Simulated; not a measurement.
# Monolayer NiSe2 (1H type, a generated structure): simulated STM, part 2 of 2

The task: relax monolayer NiSe2 (1H type, a generated structure) and compute the vacuum tail of its states by energy, as an STM tip samples it.

DFT PBE+D3(BJ), scalar-relativistic, plane waves, PAW. Earlier steps stand in the parts before.

## 5. Densities by energy window

The windows are in eV from the zero of bias; a denser mesh resolves them.

Contents of input.yaml:

```yaml
crystal:
  lattice:
    - [3.4223677128, 0.0, 0.0]
    - [-1.7111838564, 2.9638573804, 0.0]
    - [0.0, 0.0, 20.698531089]
  atoms:
    - { symbol: Ni, position: [0.0, 0.0, 0.499999998] }
    - { symbol: Se, position: [0.3333333333, 0.6666666667, 0.5650278306] }
    - { symbol: Se, position: [0.3333333333, 0.6666666667, 0.4349721717] }
basis:
  ecutwfc: 420
  fft_grid_basis: typed
kpoints:
  mp_grid: { grid: [24, 24, 1] }
hamiltonian:
  xc: pbe
  dispersion: d3bj
scf:
  occupations: { method: gaussian, width: 0.05 }
output:
  forces: true
  eigenvalues: true
  band_densities:
    - { e_range: [-2.0, -1.0] }
    - { e_range: [-1.0, -0.5] }
    - { e_range: [-0.5, -0.25] }
    - { e_range: [-0.25, 0.0] }
    - { e_range: [0.0, 0.25] }
    - { e_range: [0.25, 0.5] }
    - { e_range: [0.5, 1.0] }
    - { e_range: [1.0, 1.5] }
  band_residual_tolerance: 1.0e-05
  write_potential: true
  elf: true
  write_density: true
  volumetric_format: npy
efield:
  axis: 3
  dipole_correction: true
  ramp_width: 0.04
checkpoint:
  read: start.run
  write: ck
  compress: false
  write_wavefunctions: false
  write_every: 100000
```

Launch:

```bash
> dft run input.yaml --threads 1 --pin off --max-ram 2211MiB --backend cpu --events-out ev --progress --plain --runs-dir out
```

Log:

```text
Warning: RAYON_NUM_THREADS=1 ignored (pool sized by the plan → 1); use --threads N
Engine: dft, x86_64-unknown-linux-gnu
Pseudopotentials: kind: paw
Pseudopotential: Ni, paw, valence charge 18, recommended cutoff 420 eV (normal), Ni.paw
Pseudopotential: Se, paw, valence charge 16, recommended cutoff 420 eV (normal), Se.paw
Functional definition: PBE
  parameter kappa = 0.804
  parameter beta = 0.06672455060314922
  exchange = pbe_x(kappa = kappa, mu = beta*pi^2/3)
  correlation = pbe_c(beta = beta)
Crystal: 3 atoms, lattice volume = 209.954 Å³
Basis set: ecut = 420 eV, 4101 PW (Γ), exchange–correlation on 48×48×288 points (8 copies of the dense FFT grid, shifted against one another)
Bands: 30, of which v1, the nominal top of the filled ones, is band 25 counted from 1 (24 counted from 0)
Symmetry: 6 space group operations
k-points: 61 of 576 (time reversal used)
Non-local potential: Ni, projectors of the file, l = 0: 3, l = 1: 2, l = 2: 3, l = 3: 1
Non-local potential: Se, projectors of the file, l = 0: 2, l = 1: 2, l = 2: 3, l = 3: 1
PAW form: soft (Blöchl's): semilocal exchange-correlation on the pseudo side does not see the compensation charge
PAW one-centre angular grid: Ni, 590 points (default); XC on 64 Gauss nodes
PAW one-centre angular grid: Se, 590 points (default); XC on 64 Gauss nodes
Initial density: read from a saved state, or passed on in memory by an earlier SCF of this step, an earlier step, the calling program or the single point that the run made first
Stability of the state it starts from, as read at its close in the unpolarized treatment: not read negative (Ritz values of 1 − χ₀K, real part plus size of imaginary part, from 0.99 to 1.0, by its mixing steps under the symmetry group of the SCF that read it)
Initial wavefunctions: pseudopotential atomic-orbital guess
Functional: x = pbe(κ = 0.804, μ = 0.2195149727645171), c = pbe(β = 0.06672455060314922)
iter 1 solved again at ethr=4.98e-6 eV; its pass at ethr=3.10e-3 eV (dr2=2.49e-3 eV) is discarded
SCF iter   1: F=—  HF=-16778.914562 eV  |F-HF|=—  |Δ(HF+E_count)|=         —  Δρ=1.18e-3  dr2=1.20e-3  ethr=4.98e-6  p=-0.000 e·Å  D=-1.06e-8 V/Å  ΔV_dip=0.00 eV  dr2_dipole=5.09e-12  V_vac-E_F(+/−)=4.48/4.48 eV  ⟨swp⟩=3.0  Hψ=12763  notcnv=0
efield: sawtooth ramp at fractional position 0.9800 (handed on by an earlier solve), width 0.0400; the density the first Hamiltonian is built on has a dipole p = -0.000 e·Å; the dipole correction subtracts the counter field D = -1.06e-8 V/Å, which shifts the + side's vacuum level by +0.00 eV against the − side's; the planar-averaged density in the ramp window peaks in size at 1.2e-6 e/Å³
preconditioner: auto → LDOS  [metal: Δε(μ)=0.012 eV  Ē_g=8.618 eV  σ=0.050 eV  W_gap=0.14  n_scr=32 (ndim 8)  ℏωp=12.0 eV  f_vac=0.705  D(μ)=3.37/eV (n_scr^D=10)  β→1.0]
SCF iter   2: F=—  HF=-16778.914143 eV  |F-HF|=—  |Δ(HF+E_count)|=   4.18e-4  Δρ=5.98e-4  dr2=2.15e-4  ethr=2.40e-6  p=-0.000 e·Å  D=-1.70e-7 V/Å  ΔV_dip=0.00 eV  dr2_dipole=1.08e-12  V_vac-E_F(+/−)=4.51/4.51 eV  ⟨swp⟩=2.1  Hψ=3610  notcnv=0
SCF iter   3: F=—  HF=-16778.914109 eV  |F-HF|=—  |Δ(HF+E_count)|=   3.45e-5  Δρ=2.99e-4  dr2=1.36e-4  ethr=4.31e-7  p=-0.000 e·Å  D=-1.22e-7 V/Å  ΔV_dip=0.00 eV  dr2_dipole=7.68e-13  V_vac-E_F(+/−)=4.51/4.51 eV  ⟨swp⟩=2.0  Hψ=3578  notcnv=0
SCF iter   4: F=—  HF=-16778.914084 eV  |F-HF|=—  |Δ(HF+E_count)|=   2.46e-5  Δρ=1.08e-4  dr2=2.45e-5  ethr=2.71e-7  p=-0.000 e·Å  D=-9.38e-8 V/Å  ΔV_dip=0.00 eV  dr2_dipole=1.94e-13  V_vac-E_F(+/−)=4.51/4.51 eV  ⟨swp⟩=2.0  Hψ=2123  notcnv=0
SCF iter   5: F=—  HF=-16778.914091 eV  |F-HF|=—  |Δ(HF+E_count)|=   6.16e-6  Δρ=2.77e-5  dr2=1.69e-6  ethr=4.91e-8  p=-0.000 e·Å  D=-1.87e-8 V/Å  ΔV_dip=0.00 eV  dr2_dipole=3.41e-13  V_vac-E_F(+/−)=4.52/4.52 eV  ⟨swp⟩=2.0  Hψ=2374  notcnv=0
iter 6 met the thresholds in force, and the SCF goes on: an eigenvalue changes by 12.28 meV, over its tolerance of 10.00 meV (output.eigenvalues, Limitations)
SCF iter   6: F=-16778.914091 eV  HF=-16778.914091 eV  |F-HF|=3.38e-7  |Δ(HF+E_count)|=   5.01e-7  Δρ=3.11e-6  dr2=3.22e-8  ethr=2.00e-10  p=-0.000 e·Å  D=-5.34e-9 V/Å  ΔV_dip=0.00 eV  dr2_dipole=6.42e-14  V_vac-E_F(+/−)=4.52/4.52 eV  ⟨swp⟩=16.8  Hψ=17443  notcnv=0
SCF iter   7: F=-16778.914091 eV  HF=-16778.914091 eV  |F-HF|=4.98e-9  |Δ(HF+E_count)|=   3.27e-7  Δρ=3.99e-6  dr2=2.45e-8  ethr=6.45e-11  p=-0.000 e·Å  D=-1.02e-8 V/Å  ΔV_dip=0.00 eV  dr2_dipole=4.13e-15  V_vac-E_F(+/−)=4.52/4.52 eV  ⟨swp⟩=13.8  Hψ=14736  notcnv=0
SCF 1 converged in 7 iterations: F = -16778.914091 eV  dr2 = 2.45e-8
NSCF: frozen V_eff on 61 k-points
efield: sawtooth ramp at fractional position 0.9800 (kept from the solve that this one continues, or follows in the run), width 0.0400; the density the first Hamiltonian is built on has a dipole p = -0.000 e·Å; the dipole correction subtracts the counter field D = -1.02e-8 V/Å, which shifts the + side's vacuum level by +0.00 eV against the − side's; the planar-averaged density in the ramp window peaks in size at 9.4e-7 e/Å³
WARN: The input density's exchange-correlation potential varies sharply where the density is thin. Do not read a vacuum level from v_tot or v_xc, or from such a field of the output density. On a cell that repeats whose density bears no net charge and no dipole along the vacuum's axis use v_es (v_loc + v_h of the components); under efield.dipole_correction with no amplitude use v_es + v_field, which holds any external_charges[].barrier, or the levels of the report's work_function block, which leave it out; under a non-zero efield.amplitude the vacuum is tilted and has no level; on a cell that repeats and bears such a dipole with no correction it is tilted too, and efield.dipole_correction with no amplitude gives each side of its ramp a level where efield: is served; in a cell that repeats whose density bears a net charge (total_charge, or a fill off its count) it is curved and has none; of a slab under crystal.periodic whose density bears no net charge use v_es, which has a level on each side, short of where the two are joined; of another it falls or rises all the way out and has none; of a slab beside external_charges read slab_vacuum_level instead, which it has where they leave it neutral. The grid or the basis barely resolves most such structure, and the values can differ between equally converged runs; as a rule a tighter scf.convergence.dr2_threshold does not remove it. Where the density itself ripples (under the LDA too) a higher basis.ecutwfc lessens it. The files hold the spikes' plane waves up to the density's cutoff. Files: v_tot and the like, and their columns of v_z.tsv (output.write_potential); v_xc and the like, and their columns of v_comp_z.tsv (output.write_potential_components); where files of the output density stand in their place, no point of their own thin density is over the threshold below, and this is of outcome.potential() and, of a run that writes arrays (npy), the arrays of these names. Measured: with its Gaussian average of σ = 0.25 Å subtracted twice, the exchange-correlation potential is over 0.1 eV at 8 of the grid points where the equally averaged density (valence and model cores) is under 1e-3 e/Å³, and 0.104 eV at the most among them, at an averaged density of 4.4e-9 e/Å³. See output.write_potential in the manual, Limitations
SCF converged after 7 iterations
an eigenvalue changed by more than its tolerance at an iteration that met the thresholds in force, so the SCF went on 1 time: the last check found none over its tolerance
Free energy (F): -16778.914091 eV
Harris-Foulkes:  -16778.914091 eV  (|F-HF|=4.98e-9)
Internal energy: -16778.909735 eV  (E = F + TS)
E sigma→0 (E₀):  -16778.911913 eV
Entropy (-TS):   -0.004357 eV (-1.452 meV/atom)
Fermi energy:    -0.230468 eV
Dipole field:    D = 0.000000 V/Å  (p = 0.000000 e·Å, saw-weighted, corrected)
Work function:   Φ+ = 4.5217 eV   Φ− = 4.5217 eV
Levels:          The Fermi level and band energies are counted from a zero that moves with the ramp; work functions are not
--- Per-component energies (eV) ---
  E_band       = -1685.175174
  E_kinetic    = 518.792803
  E_local      = -58517.819378  (includes V_loc(G=0)·N_el)
  E_nonlocal   = -550.781961
  E_hartree    = 28631.570470
  E_xc         = -292.285671
  E_vxc        = -304.497158  (∫ρ·V_xc dr)
  E_paw        = -5455.970869  (= ΣΔE_a)
  E_vpaw       = -94.030498  (= ΣTr[D̂ρ^β])
  E_aug_tail   = -0.000596  (compensation charges beyond the density's cutoff)
  E_efield     = 0.000000  (sawtooth field / dipole correction)
  E_vefield    = 0.000000  (∫n·V_field dr)
  E_ewald      = 18888.402107
  E_disp       = -0.816639  (pairwise vdW)
  E_smearing   = -0.004357  (= −TS)
  E_closure    = -0.000000  (closes the sum)
  Σ components = -16778.914091   (vs F -16778.914091, Δ=0.00e0)
--- Forces (eV/Å), atoms counted from 1 ---
  atom   1  Ni    -0.00000000     0.00000000     0.00000053
  atom   2  Se    -0.00000000     0.00000000     0.08473987
  atom   3  Se     0.00000000    -0.00000000    -0.08474038
  max |Σ_I F_I| component: 1.89e-8 eV/Å
--- Band table (eV; the first three rows and the last of 61) ---
  k-point 0: bands = ["-103.9279", "-64.6521", "-64.1777", "-64.1777", "-48.7827", "-48.7643", "-48.7643", "-48.7600", "-48.7582", "-48.7582", "-48.7287", "-48.7287", "-48.7284", "-48.7284", "-15.8257", "-13.8034", "-6.2631", "-3.7892", "-3.7892", "-3.1951", "-3.1951", "-2.1392", "-1.4088", "0.6001", "0.6001", "0.8886", "0.8886", "3.4796", "4.0135", "4.2527"]
  k-point 1: bands = ["-103.9278", "-64.6521", "-64.1777", "-64.1777", "-48.7826", "-48.7644", "-48.7643", "-48.7600", "-48.7582", "-48.7582", "-48.7287", "-48.7287", "-48.7284", "-48.7284", "-15.8073", "-13.7882", "-6.2445", "-3.8312", "-3.7811", "-3.2179", "-3.2086", "-2.1476", "-1.3809", "0.4681", "0.5542", "0.7742", "0.8877", "3.5400", "4.0454", "4.3592"]
  k-point 2: bands = ["-103.9278", "-64.6521", "-64.1779", "-64.1777", "-48.7826", "-48.7644", "-48.7643", "-48.7599", "-48.7582", "-48.7582", "-48.7287", "-48.7286", "-48.7284", "-48.7283", "-15.7530", "-13.7432", "-6.1892", "-3.9576", "-3.7570", "-3.2844", "-3.2481", "-2.1736", "-1.3066", "0.1462", "0.4236", "0.4756", "0.8850", "3.6734", "4.1376", "4.6055"]
  k-point 60: bands = ["-103.9276", "-64.6517", "-64.1805", "-64.1801", "-48.7812", "-48.7652", "-48.7647", "-48.7587", "-48.7586", "-48.7584", "-48.7275", "-48.7274", "-48.7269", "-48.7268", "-14.2680", "-12.5325", "-6.0249", "-5.4445", "-5.1502", "-4.7142", "-3.9548", "-2.7459", "-2.4625", "-2.3518", "-1.2018", "-0.4408", "1.1563", "4.7453", "5.1066", "7.9711"]
--- Band densities, each state counted as filled ---
  window                                       electrons  max residual (eV)  cut levels
  e_range: [-2, -1]                             3.256944             3.3e-9           0
  e_range: [-1, -0.5]                           1.027778             3.4e-9           0
  e_range: [-0.5, -0.25]                        0.187500             3.2e-9           0
  e_range: [-0.25, 0]                           0.527778             3.0e-9           0
  e_range: [0, 0.25]                            0.875000             5.0e-6           0
  e_range: [0.25, 0.5]                          0.500000             3.5e-6           0
  e_range: [0.5, 1]                             0.944444             2.9e-6           0
  e_range: [1, 1.5]                             1.701389             3.3e-6           0
```

Wall time 29 s (1 thread of AMD EPYC 9R45 (Zen 5), shared host); peak memory 0.7 GiB.

This gives work function 4.52 eV.

band_densities.tsv:

```
# window	n_electrons	max_residual_ev	n_cut_levels
# fermi_ev = -0.230468
# range_zeros_ev = -0.230468
# range_zeros_ev: from where a range's energies are measured, in spin up and in spin down where the run solves two channels
e_range_-2_-1	3.256944	3.255e-9	0
e_range_-1_-0.5	1.027778	3.353e-9	0
e_range_-0.5_-0.25	0.187500	3.237e-9	0
e_range_-0.25_0	0.527778	2.988e-9	0
e_range_0_0.25	0.875000	4.969e-6	0
e_range_0.25_0.5	0.500000	3.490e-6	0
e_range_0.5_1	0.944444	2.863e-6	0
e_range_1_1.5	1.701389	3.341e-6	0
```

## 6. Tersoff–Hamann images

Tersoff–Hamann simulation (s-wave tip); biases are sample biases.

Images at several biases, each described by its contrast.

| bias | set point (e/Å³) | corrugation | brightest over |
| --- | --- | --- | --- |
| −2.00 V | 1.0 × 10⁻³ | 42 pm | top Se atoms |
| −1.00 V | 5.2 × 10⁻⁴ | 27 pm | top Se atoms |
| −0.50 V | 2.6 × 10⁻⁴ | 18 pm | top Se atoms |
| −0.25 V | 2.5 × 10⁻⁴ | 19 pm | top Se atoms |
| +0.25 V | 4.1 × 10⁻⁴ | 36 pm | top Se atoms |
| +0.50 V | 6.5 × 10⁻⁴ | 38 pm | top Se atoms |
| +1.00 V | 9.8 × 10⁻⁴ | 41 pm | top Se atoms |
| +1.50 V | 1.7 × 10⁻³ | 64 pm | top Se atoms |

The slab has states at the Fermi level, though not all of them need reach the top face. Its work function (top face) is 4.52 eV.

Constant-current image at a set point of 8.9 × 10⁻⁵ e/Å³, bias −0.25 V (filled states), over one surface cell. Columns run along a, rows up along b; exposed atoms at Se (0.33, 0.67), Ni (0.00, 1.00).

Ten even steps from ' ' (0.00 pm) to '@' (10.88 pm):
```
    ..--==++####%%%%####++==--..    
....--==++####%%%%%%####++==--....  
::--==++##%%%%@@@@%%%%##++==--::....
--==++##%%%%@@@@@@%%%%##++==--::::::
==++##%%%%@@@@@@@@%%%%##++====----==
**####%%@@@@@@@@@@%%####**++======++
**##%%@@@@@@@@@@@@%%##****++++++++**
##%%%%@@@@@@@@@@%%%%##****++++++****
##%%%%%%%%%%%%%%%%####****++++****##
######%%%%%%########**************##
**############**********************
**++++++++++************************
============++++++++********++++++++
----------====++++++******++++++====
::....::::--==++++********++++==--::
..  ....::--==++**********++==--::..
      ..::==++****####****++==::..  
    ..::--==****######****==--::..  
```

The brightest spots lie over the top Se atoms; the darkest points are over the Ni atoms about 1.3 Å below the slab's top atoms. The corrugation is 11 pm at a mean tip height of 3.0 Å.

Constant-current image at a set point of 1.4 × 10⁻⁵ e/Å³, bias +0.25 V (empty states), over one surface cell. Columns run along a, rows up along b; exposed atoms at Se (0.33, 0.67), Ni (0.00, 1.00).

Ten even steps from '0' (0.00 pm) to '9' (8.26 pm):
```
001245677776542100
012456788876542100
224567899876542211
345678999876543222
456789999876543333
567899999876544444
678999999876554455
778999998776555556
778888887766555566
777777777666555666
666666666666666666
555555555556665555
444444455556655554
322233445556555443
211223445566554432
000123455666554321
000123456666543210
000234567776543200
```

The brightest spots lie over the top Se atoms; the darkest points are over the Ni atoms about 1.3 Å below the slab's top atoms. The corrugation is 8 pm at a mean tip height of 4.0 Å. So weak a contrast depends on the k-mesh and on the tip.

## 7. More from the same densities

Decay of the current with height.

Near 4 Å the plane average falls as exp(−2.25 z/Å), a factor of 9.5 per ångström, which gives an apparent barrier of 4.8 eV (0.952 eV Å² times the slope squared). The vacuum level lies 4.52 eV above zero bias. 

Shares of each window's states by atomic plane (%), top plane first:

| window (eV) | states | 1 Se | 2 Ni | 3 Se |
| --- | --- | --- | --- | --- |
| -2 to -1 | 3.26 | 15 | 69 | 15 |
| -1 to -0.5 | 1.03 | 19 | 62 | 19 |
| -0.5 to -0.25 | 0.19 | 22 | 57 | 22 |
| -0.25 to +0 | 0.53 | 27 | 46 | 27 |
| +0 to +0.25 | 0.88 | 30 | 40 | 30 |
| +0.25 to +0.5 | 0.50 | 32 | 36 | 32 |
| +0.5 to +1 | 0.94 | 32 | 36 | 32 |
| +1 to +1.5 | 1.70 | 34 | 32 | 34 |

## 8. Results

The summary covers parts 1 to 2.

| quantity | value |
| --- | --- |
| work function, top face | 4.52 eV |
| gap of the slab on its mesh | none (metal) |
| corrugation at −0.25 V, tip 3.0 Å up | 11 pm |
| corrugation at +0.25 V, tip 4.0 Å up | 8 pm |

In words: At −0.25 V the brightest spots lie over the top Se atoms; the darkest points are over the Ni atoms about 1.3 Å below the slab's top atoms. At +0.25 V the brightest spots lie over the top Se atoms; the darkest points are over the Ni atoms about 1.3 Å below the slab's top atoms. The model has an s-wave tip and no tip-sample forces.
